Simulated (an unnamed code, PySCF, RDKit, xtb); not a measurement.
# [AlSiH2Cl2]+: a search for the lowest isomer

Given the formula [AlSiH2Cl2]+ (charge +1) and nothing else, which arrangement of the atoms is the most stable in the gas at 298.15 K, and what are its properties?

Plan: many cheap relaxations first (GFN2-xTB), then density-functional screening, relaxation at r2SCAN-D4/def2-SVP, vibrations and a final energy. The numbers are computed, not measured.

7 further runs of the same task are left out: 7 set aside as unsound or not needed.

## (1) Drawing up candidates

All bonding patterns within simple valence rules are listed by program: one Lewis structure each, at most two rings and one unusual centre or charged pair. O–O, O–halogen and N–halogen bonds and N–N–N chains are not drawn. That gives 5 candidates.

| label | SMILES | spin |
| --- | --- | --- |
| c075 | [Cl][Al+][SiH2]Cl | singlet |
| c105 | [AlH+][SiH](Cl)Cl | singlet |
| c173 | [AlH2][Si+](Cl)Cl | singlet |
| c437 | [Cl][AlH][SiH+]Cl | singlet |
| c497 | [SiH2+][Al]([Cl])[Cl] | singlet |

Candidates are built by distance geometry, with a force field where one applies, in up to four conformers (letters a to d). 6 starts with atoms placed at random are added, to find patterns that the rules miss.

## (2) Search with GFN2-xTB

All 11 starts are relaxed the same way. One of them, c726 (atoms placed at random), in full:

start.xyz reads:

```xyz
6
c726
Al    -1.213380     0.313920     1.005250
Cl     1.784170     1.169460     0.269830
Cl     0.051070    -0.229220    -1.567230
Si     0.734440    -1.985280    -0.119320
H      1.366790     0.111840     0.869780
H      1.196780    -1.078180     1.235990
```

The run is started by

```sh
$ xtb start.xyz --gfn 2 --opt --chrg 1
```

The log of the run, cut to the lines that bear on the results:

```text
* xtb version 6.7.1
[...]
          :  # basis functions                  42          :
[...]
          :  # electrons                        22          :
[...]
          :  Hamiltonian                  GFN2-xTB          :
[...]
          :  net charge                          1          :
          :  unpaired electrons                  0          :
[...]
   *** convergence criteria satisfied after 21 iterations ***
[...]
   *** GEOMETRY OPTIMIZATION CONVERGED AFTER 45 ITERATIONS ***
[...]
   *** convergence criteria satisfied after 3 iterations ***
[...]
         ::                     SUMMARY                     ::
         :::::::::::::::::::::::::::::::::::::::::::::::::::::
         :: total energy             -12.547655011686 Eh    ::
         :: gradient norm              0.000779586636 Eh/a0 ::
         :: HOMO-LUMO gap              1.642448025984 eV    ::
         ::.................................................::
         :: SCC energy               -12.581688373293 Eh    ::
         :: -> isotropic ES            0.102775959437 Eh    ::
         :: -> anisotropic ES         -0.009463405505 Eh    ::
         :: -> anisotropic XC         -0.028170099112 Eh    ::
         :: -> dispersion             -0.004159012352 Eh    ::
         :: repulsion energy           0.034033361607 Eh    ::
         :: add. restraining           0.000000000000 Eh    ::
         :: total charge               1.000000000000 e     ::
         :::::::::::::::::::::::::::::::::::::::::::::::::::::
[...]
        11        2.0000           -0.5126844             -13.9509 (HOMO)
        12                         -0.4523255             -12.3084 (LUMO)
[...]
     #   Z          covCN         q      C6AA      α(0)
     1  13          2.413     0.254   101.751    20.989
     2  17          1.599    -0.065   101.218    15.392
     3  17          0.770    -0.004    99.142    15.231
     4  14          1.803     0.466   181.192    28.606
     5   1          0.844     0.355     0.572     1.186
     6   1          0.898    -0.006     3.172     2.787
[...]
     #   Z sym  total        # sym  WBO       # sym  WBO       # sym  WBO
 ---------------------------------------------------------------------------
     1  13      3.525 --     3      1.546     4      1.295     2      0.510
                             6      0.112
     2  17      1.332 --     5      0.793     1      0.510
     3  17      1.700 --     1      1.546     4      0.132
     4  14      2.339 --     1      1.295     6      0.885     3      0.132
     5   1      0.874 --     2      0.793
     6   1      1.000 --     4      0.885     1      0.112
 ---------------------------------------------------------------------------
[...]
molecular dipole:
                 x           y           z       tot (Debye)
 q only:        1.197      -0.903       1.759
   full:        0.895      -0.901       1.207       4.454
molecular quadrupole (traceless):
[...]
          | TOTAL ENERGY              -12.547655011686 Eh   |
          | GRADIENT NORM               0.000779586636 Eh/α |
          | HOMO-LUMO GAP               1.642448025984 eV   |
           -------------------------------------------------
[...]
```

## (3) The minima found


| label | start | SMILES after | spin | energy (kcal/mol) |
| --- | --- | --- | --- | --- |
| c497a | drawn | [SiH2+][Al]([Cl])[Cl] | singlet | 0.0 |
| c437a | drawn | [Cl][AlH][SiH+]Cl | singlet | 11.9 |
| c075a | drawn | [Cl][Al+][SiH2]Cl | singlet | 16.8 |
| c173a | drawn | [AlH2][Si+](Cl)Cl | singlet | 40.6 |
| c267 | random | [SiH][Al]([Cl])[ClH] ‡ | singlet | 44.8 |
| c726 | random | [SiH][Al]([Cl])[ClH] ‡ | singlet | 44.8 |
| c539 | random | [SiH][Al]([Cl])[ClH] ‡ | singlet | 44.8 |
| c105a | drawn | [AlH+][SiH](Cl)Cl | singlet | 63.6 |
| c955 | random | [Si][Al]([ClH])[ClH] ‡ | singlet | 118.4 |

‡ marks the bonded skeleton alone, with all bonds drawn single: no Lewis structure was assigned that passes a check against the bond lengths.

## (4) Second filter: single points

A choice of the minima (the low ones first, few conformers of a pattern, up to a cap) and the lowest that fell apart get a single point at r2SCAN-D4/def2-SVP on the tight-binding geometry, and one at HF/STO-3G for comparison. The lowest singlets are also tried as triplets at the same geometry (label ending in t). The first, c497a:

input.yaml reads:

```yaml
crystal:
  periodic: [false, false, false]
  atoms:
    - symbol: Al
      position_ang: [-0.271904, 2.536567, 0.685191]
    - symbol: Cl
      position_ang: [1.616033, 2.606521, 0.029539]
    - symbol: Cl
      position_ang: [-1.476857, 3.569085, 1.902294]
    - symbol: Si
      position_ang: [-1.489938, 0.557377, -0.326358]
    - symbol: H
      position_ang: [-2.884540, 0.104134, -0.135473]
    - symbol: H
      position_ang: [-0.991648, -0.463554, -1.273622]
basis:
  gaussian:
    orbitals: def2-SVP
total_charge: 1
hamiltonian:
  xc: {name: r2SCAN}
  dispersion: d4
scf:
  lower_state_search: off
output: {orbitals: {seedname: orbitals}}
```

The run is started by

```sh
$ dft run input.yaml --threads 2 --pin off --max-ram 4350MiB --events-out events.jsonl --progress --plain --runs-dir runs
```

The log of the run, cut to the lines that bear on the results:

```text
Warning: RAYON_NUM_THREADS=2 ignored (pool sized by the plan → 2); use --threads N
Functional definition: r2SCAN
  name "r2SCAN"
[...]
895 factors; their error is unknown
[...]
mean field -39531.45701190 eV, -1452.7542498035 hartree, gradient 1.3e-6 eV, S^2 0.000000; 0 other end points of the search recorded, 0 dependent functions left out
reference -39531.45702190 eV, -1452.7542501707 hartree; 31, 31 occupied and 51, 51 virtual orbitals, 895 factors
Total energy: -39531.49457163 eV, -1452.7556300982 hartree
Checks for a lower state left out: stability, starts, cluster_reference, orbital_swaps, neighbouring_geometries, increment
```

It took 1.6 s on 2 threads of Arm Neoverse V2, shared host.

Relative energies in kcal/mol, each column from its lowest structure that stays in one piece:

| label | SMILES | spin | GFN2-xTB | HF/STO-3G | r2SCAN-D4/def2-SVP |
| --- | --- | --- | --- | --- | --- |
| c075a | [Cl][Al+][SiH2]Cl | singlet | 16.8 | 0.2 | 0.0 |
| c497a | [SiH2+][Al]([Cl])[Cl] | singlet | 0.0 | 0.0 | 9.7 |
| c437a | [Cl][AlH][SiH+]Cl | singlet | 11.9 | 20.5 | 19.3 |
| c173a | [AlH2][Si+](Cl)Cl | singlet | 40.6 | 38.9 | 27.0 |
| c497at | [SiH2+][Al]([Cl])[Cl] | triplet | – | – | 59.6 |
| c437at | [Cl][AlH][SiH+]Cl | triplet | – | – | 69.2 |
| c075at | [Cl][Al+][SiH2]Cl | triplet | – | – | 92.4 |

## (5) Third filter: density-functional geometries

3 candidates are relaxed at r2SCAN-D4/def2-SVP (chosen among the lowest in one piece). The first, c075a:

input.yaml reads:

```yaml
basis:
  gaussian: {orbitals: def2-SVP}
crystal:
  periodic: [false, false, false]
  atoms:
    - {symbol: Al, position_ang: [-1.566048, 2.514488, -0.811313]}
    - {symbol: Cl, position_ang: [-2.505349, 3.937046, -1.834354]}
    - {symbol: Cl, position_ang: [-0.863567, 1.142884, 2.524547]}
    - {symbol: Si, position_ang: [-0.446115, 0.793583, 0.605559]}
    - {symbol: H, position_ang: [0.987215, 0.946556, 0.275899]}
    - {symbol: H, position_ang: [-0.996430, -0.484224, 0.104707]}
relax: {f_tol: 0.003}
scf: {lower_state_search: "off"}
hamiltonian: {xc: {name: r2SCAN}, dispersion: d4}
total_charge: 1
```

The run is started by

```sh
$ dft run input.yaml --threads 2 --pin off --max-ram 4350MiB --events-out events.jsonl --progress --plain --runs-dir runs
```

The log of the run, cut to the lines that bear on the results:

```text
Warning: RAYON_NUM_THREADS=2 ignored (pool sized by the plan → 2); use --threads N
[...]
[... 2 set-up lines as earlier in the session ...]
[...]
895 factors; their error is unknown
[...]
mean field -39531.87930781 eV, -1452.7697688919 hartree, gradient 2.7e-6 eV, S^2 0.000000; 0 other end points of the search recorded, 0 dependent functions left out
[...]
reference -39531.87931773 eV, -1452.7697692562 hartree; 31, 31 occupied and 51, 51 virtual orbitals, 895 factors
relax step   1: F+E_penalty+E_count = -39531.91491146 eV  Δ(F+E_penalty+E_count) = +0.000e0 eV  max|allowed force component| = 8.413e-1 eV/Å  Δτ_max = 0.0000 Å  (15 SCF iters, accepted)
[...]
relax step   3: F+E_penalty+E_count = -39531.98351698 eV  Δ(F+E_penalty+E_count) = -3.326e-3 eV  max|allowed force component| = 4.678e-2 eV/Å  Δτ_max = 0.0210 Å  (19 SCF iters, accepted)
[...]
relax step   9: F+E_penalty+E_count = -39531.98804493 eV  Δ(F+E_penalty+E_count) = -2.106e-6 eV  max|allowed force component| = 5.849e-4 eV/Å  Δτ_max = 0.0013 Å  (13 SCF iters, accepted)
Total energy: -39531.98805481 eV, -1452.7737652704 hartree
Atom 0 at    -1.537184     2.474116    -0.811073 Å, force     0.000198    -0.000366     0.000462 eV/Å
Atom 1 at    -2.553655     3.990593    -1.717152 Å, force    -0.000113     0.000186    -0.000198 eV/Å
Atom 2 at    -0.978244     1.313896     2.422666 Å, force    -0.000369     0.000510     0.000390 eV/Å
Atom 3 at    -0.396645     0.731156     0.552488 Å, force     0.000156    -0.000325     0.000429 eV/Å
Atom 4 at     1.053027     0.903071     0.296459 Å, force     0.000286     0.000145    -0.000497 eV/Å
Atom 5 at    -0.977593    -0.562499     0.121659 Å, force    -0.000159    -0.000150    -0.000585 eV/Å
Dipole moment:     0.245819    -0.268871    -0.601220 e Å
Checks for a lower state left out: stability, starts, cluster_reference, orbital_swaps, neighbouring_geometries, increment
```

Wall time 16 s (2 threads of Arm Neoverse V2, shared host).

Energy change by step (eV): 0.0000, -0.0653, -0.0686, -0.0701, -0.0727, -0.0730, -0.0731, -0.0731, -0.0731.

After the run. Bond lengths: Al1–Cl2 2.038 Å, Al1–Si4 2.490 Å, Cl3–Si4 2.043 Å, Si4–H5 1.482 Å, Si4–H6 1.482 Å. Angles: Cl2–Al1–Si4 173.2°, Al1–Si4–Cl3 99.9°, Al1–Si4–H5 105.8°, Al1–Si4–H6 105.8°, Cl3–Si4–H5 113.8°, Cl3–Si4–H6 113.8°, H5–Si4–H6 115.7°.

## (6) The relaxed candidates

| label | spin | r2SCAN-D4/def2-SVP (kcal/mol) | r2SCAN-D4/def2-SVP, relaxed (kcal/mol) | time | note |
| --- | --- | --- | --- | --- | --- |
| c497a | singlet | 9.7 | 0.0 | 59 s | rearranged to [Cl][Al]1[SiH2][Cl]1 ‡ |
| c075a | singlet | 0.0 | 2.2 | 16 s |  |
| c437a | singlet | 19.3 | 18.8 | 19 s |  |

‡ marks the bonded skeleton alone, with all bonds drawn single: no Lewis structure was assigned that passes a check against the bond lengths.

c497a: Bond lengths: Al1–Cl2 2.036 Å, Al1–Cl3 2.281 Å, Al1–Si4 2.349 Å, Si4–H5 1.482 Å, Si4–H6 1.482 Å. Angles: Cl2–Al1–Cl3 127.3°, Cl2–Al1–Si4 172.6°, Cl3–Al1–Si4 60.1°, Al1–Si4–H5 121.7°, Al1–Si4–H6 121.8°, H5–Si4–H6 116.5°.

c075a: Bond lengths: Al1–Cl2 2.038 Å, Al1–Si4 2.490 Å, Cl3–Si4 2.043 Å, Si4–H5 1.482 Å, Si4–H6 1.482 Å. Angles: Cl2–Al1–Si4 173.2°, Al1–Si4–Cl3 99.9°, Al1–Si4–H5 105.8°, Al1–Si4–H6 105.8°, Cl3–Si4–H5 113.8°, Cl3–Si4–H6 113.8°, H5–Si4–H6 115.7°.

c437a: Bond lengths: Al1–Cl2 2.066 Å, Al1–Si4 2.552 Å, Cl3–Si4 2.006 Å, Al1–H5 1.559 Å, Si4–H6 1.491 Å. Angles: Cl2–Al1–Si4 104.1°, Al1–Si4–Cl3 120.5°, Cl2–Al1–H5 136.7°, Si4–Al1–H5 119.2°, Al1–Si4–H6 129.9°, Cl3–Si4–H6 109.5°.

## (7) Vibrations and thermal terms

The lowest few in one piece go on as finalists. Harmonic vibrations at r2SCAN-D4/def2-SVP test each finalist and give the zero-point energy and the thermal terms. The first, c497a:

input.yaml reads:

```yaml
crystal:
  periodic: [false, false, false]
  atoms:
    - {symbol: Al, position_ang: [0.269586, 1.959402, 0.477713]}
    - {symbol: Cl, position_ang: [2.012375, 2.843882, 1.048013]}
    - {symbol: Cl, position_ang: [-1.832886, 2.835735, 0.603555]}
    - {symbol: Si, position_ang: [-1.571333, 0.698042, -0.255847]}
    - {symbol: H, position_ang: [-2.318141, -0.194424, 0.662006]}
    - {symbol: H, position_ang: [-2.058455, 0.767493, -1.653868]}
basis:
  gaussian: {orbitals: def2-SVP}
total_charge: 1
hamiltonian: {xc: {name: r2SCAN}, dispersion: d4}
scf: {lower_state_search: off}
phonons: {}
```

The run is started by

```sh
$ dft run input.yaml --threads 2 --pin off --max-ram 4350MiB --events-out events.jsonl --progress --plain --runs-dir runs
```

The log of the run, cut to the lines that bear on the results:

```text
Warning: RAYON_NUM_THREADS=2 ignored (pool sized by the plan → 2); use --threads N
[... 2 set-up lines as earlier in the session ...]
[...]
895 factors; their error is unknown
[...]
mean field -39532.04701205 eV, -1452.7759319091 hartree, gradient 8.8e-6 eV, S^2 0.000000; 0 other end points of the search recorded, 0 dependent functions left out
[...]
reference -39532.04702197 eV, -1452.7759322736 hartree; 31, 31 occupied and 51, 51 virtual orbitals, 895 factors
[...]
895 factors; their error is unknown
mean field -39532.04691814 eV, -1452.7759284578 hartree, gradient 1.3e-6 eV, S^2 0.000000; 0 other end points of the search recorded, 0 dependent functions left out
[...]
reference -39532.04692806 eV, -1452.7759288224 hartree; 31, 31 occupied and 51, 51 virtual orbitals, 895 factors
[...]
895 factors; their error is unknown
[...]
reference -39532.04696998 eV, -1452.7759303629 hartree; 31, 31 occupied and 51, 51 virtual orbitals, 895 factors
Total energy: -39532.08195408 eV, -1452.7772160051 hartree
Atom 0 at     0.269586     1.959402     0.477713 Å, force    -0.002855    -0.000291     0.000181 eV/Å
Atom 1 at     2.012375     2.843882     1.048013 Å, force     0.000769     0.001255    -0.000478 eV/Å
Atom 2 at    -1.832886     2.835735     0.603555 Å, force     0.002314    -0.000183     0.000278 eV/Å
Atom 3 at    -1.571333     0.698042    -0.255847 Å, force    -0.000305    -0.001438     0.000874 eV/Å
Atom 4 at    -2.318141    -0.194424     0.662006 Å, force    -0.000734    -0.000061    -0.000489 eV/Å
Atom 5 at    -2.058455     0.767493    -1.653868 Å, force     0.000812     0.000718    -0.000364 eV/Å
Dipole moment:    -0.324290    -0.706214    -0.332734 e Å
Vibrations: 106.77 111.56 182.50 346.82 408.59 429.02 536.64 690.41 704.26 892.26 2269.11 2309.27 cm⁻¹, zero-point energy 0.557136 eV
Checks for a lower state left out: stability, starts, cluster_reference, orbital_swaps, neighbouring_geometries, increment
```

Run time: 57 s. Hardware: 2 threads of Arm Neoverse V2, shared host.

## (8) c437a is a saddle point: moving off it

The lowest mode of c437a is imaginary, 22i cm⁻¹. The structure is pushed 0.25 Å along it and relaxed again.

input.yaml reads:

```yaml
crystal:
  periodic: [false, false, false]
  atoms:
    - {symbol: Al, position_ang: [-0.309288, 0.473438, 0.136251]}
    - {symbol: Cl, position_ang: [-1.425507, 0.672172, 1.867597]}
    - {symbol: Cl, position_ang: [2.779367, -1.895334, -0.633541]}
    - {symbol: Si, position_ang: [1.247780, -1.489843, 0.621965]}
    - {symbol: H, position_ang: [-0.233196, 1.179701, -1.252562]}
    - {symbol: H, position_ang: [1.256340, -2.450150, 1.766355]}
basis:
  gaussian:
    orbitals: def2-SVP
total_charge: 1
hamiltonian:
  xc: {name: r2SCAN}
  dispersion: d4
scf:
  lower_state_search: "off"
relax:
  f_tol: 0.003
```

The run is started by

```sh
$ dft run input.yaml --threads 2 --pin off --max-ram 4350MiB --events-out events.jsonl --progress --plain --runs-dir runs
```

The log of the run, cut to the lines that bear on the results:

```text
Warning: RAYON_NUM_THREADS=2 ignored (pool sized by the plan → 2); use --threads N
[...]
[... 2 set-up lines as earlier in the session ...]
[...]
895 factors; their error is unknown
[...]
mean field -39531.22679756 eV, -1452.7457895824 hartree, gradient 5.0e-6 eV, S^2 0.000000; 0 other end points of the search recorded, 0 dependent functions left out
[...]
reference -39531.22680775 eV, -1452.7457899569 hartree; 31, 31 occupied and 51, 51 virtual orbitals, 895 factors
relax step   1: F+E_penalty+E_count = -39531.26248039 eV  Δ(F+E_penalty+E_count) = +0.000e0 eV  max|allowed force component| = 2.544e-1 eV/Å  Δτ_max = 0.0000 Å  (15 SCF iters, accepted)
[...]
relax step   8: F+E_penalty+E_count = -39531.26707566 eV  Δ(F+E_penalty+E_count) = -5.120e-4 eV  max|allowed force component| = 1.005e-1 eV/Å  Δτ_max = 0.0172 Å  (20 SCF iters, accepted)
[...]
relax step  31: F+E_penalty+E_count = -39531.43657135 eV  Δ(F+E_penalty+E_count) = -2.186e-6 eV  max|allowed force component| = 1.163e-3 eV/Å  Δτ_max = 0.0005 Å  (12 SCF iters, accepted)
Total energy: -39531.43658147 eV, -1452.7534989987 hartree
Atom 0 at    -0.331761     0.226478    -0.406910 Å, force     0.000768    -0.000893     0.001163 eV/Å
Atom 1 at     0.111163     0.381035     1.784061 Å, force    -0.000299     0.000204    -0.000803 eV/Å
Atom 2 at     3.055510    -1.238781     0.529560 Å, force    -0.000042     0.000232    -0.000105 eV/Å
Atom 3 at     1.050157    -1.451576     0.550586 Å, force    -0.000203    -0.000422     0.000072 eV/Å
Atom 4 at    -1.168817     1.189698    -1.298799 Å, force    -0.000276     0.000662    -0.000207 eV/Å
Atom 5 at     0.599244    -2.616870     1.347568 Å, force     0.000053     0.000217    -0.000119 eV/Å
Dipole moment:    -0.757782    -0.000155    -0.617056 e Å
Checks for a lower state left out: stability, starts, cluster_reference, orbital_swaps, neighbouring_geometries, increment
```

Run time: 58 s. Hardware: 2 threads of Arm Neoverse V2, shared host.

The energy changes by -3.96 kcal/mol.

## (9) Zero-point energy and free-energy terms

At 298.15 K and 1 atm, ideal gas, rigid rotor and harmonic oscillator:

| label | SMILES | spin | point group | lowest mode (cm⁻¹) | zero-point (kcal/mol) | G − E (kcal/mol) |
| --- | --- | --- | --- | --- | --- | --- |
| c497a | [Cl][Al]1[SiH2][Cl]1 ‡ | singlet | Cs | 107 | 12.8 | -7.0 |
| c075a | [Cl][Al+][SiH2]Cl | singlet | Cs | 40 | 13.1 | -7.5 |
| c437a | [Cl][SiH]1[AlH][Cl]1 ‡ | singlet | C1 | 115 | 12.0 | -8.2 |

Chiral structures get −RT ln 2 for their mirror image.

‡ marks the bonded skeleton alone, with all bonds drawn single: no Lewis structure was assigned that passes a check against the bond lengths.

## (10) The final energy

Each finalist gets a single point at CCSD(T)/def2-TZVP.

c497a, CCSD(T)/def2-TZVP:

input.yaml reads:

```yaml
crystal:
  periodic: [false, false, false]
  atoms:
    - {symbol: Al, position_ang: [0.269586, 1.959402, 0.477713]}
    - {symbol: Cl, position_ang: [2.012375, 2.843882, 1.048013]}
    - {symbol: Cl, position_ang: [-1.832886, 2.835735, 0.603555]}
    - {symbol: Si, position_ang: [-1.571333, 0.698042, -0.255847]}
    - {symbol: H, position_ang: [-2.318141, -0.194424, 0.662006]}
    - {symbol: H, position_ang: [-2.058455, 0.767493, -1.653868]}
basis:
  gaussian: {orbitals: def2-TZVP}
total_charge: 1
correlation: {method: ccsd_t, frozen_orbitals: {Si: 5, H: 0, Cl: 5, Al: 5}}
```

The run is started by

```sh
$ dft run input.yaml --threads 2 --pin off --max-ram 4350MiB --events-out events.jsonl --progress --plain --runs-dir runs
```

The log of the run, cut to the lines that bear on the results:

```text
Warning: RAYON_NUM_THREADS=2 ignored (pool sized by the plan → 2); use --threads N
Functional definition: HF
  name "HF"
[...]
977 factors; integrals over basis functions are off by at most 9.9e-4 eV
[...]
mean field -39481.12907483 eV, -1450.9047322295 hartree, gradient 1.3e-6 eV, S^2 0.000000; 0 other end points of the search recorded, 0 dependent functions left out
20 core orbitals not correlated: weight in the atoms' cores, before any rotation towards them, 1.000 or more for the frozen orbitals, at most 0.000 for the correlated occupied ones
reference -39481.12907483 eV, -1450.9047322295 hartree; 11, 11 occupied and 129, 129 virtual orbitals, 977 factors
second order -14.42500568 eV of doubles, -0.00000000 eV of singles
cycle   1  -15.45379107 eV  change    -1.0e0 eV  update   8.7e-2
[...]
cycle   9  -15.91831895 eV  change   -1.9e-5 eV  update   2.7e-5
perturbative correction -0.70403038 eV, -0.0258726394 hartree
Total energy: -39497.75142416 eV, -1451.5155923006 hartree
```

It took 21 s on 2 threads of Arm Neoverse V2, shared host; peak memory 0.98 GiB.

(Continued in part 2 of 2.)
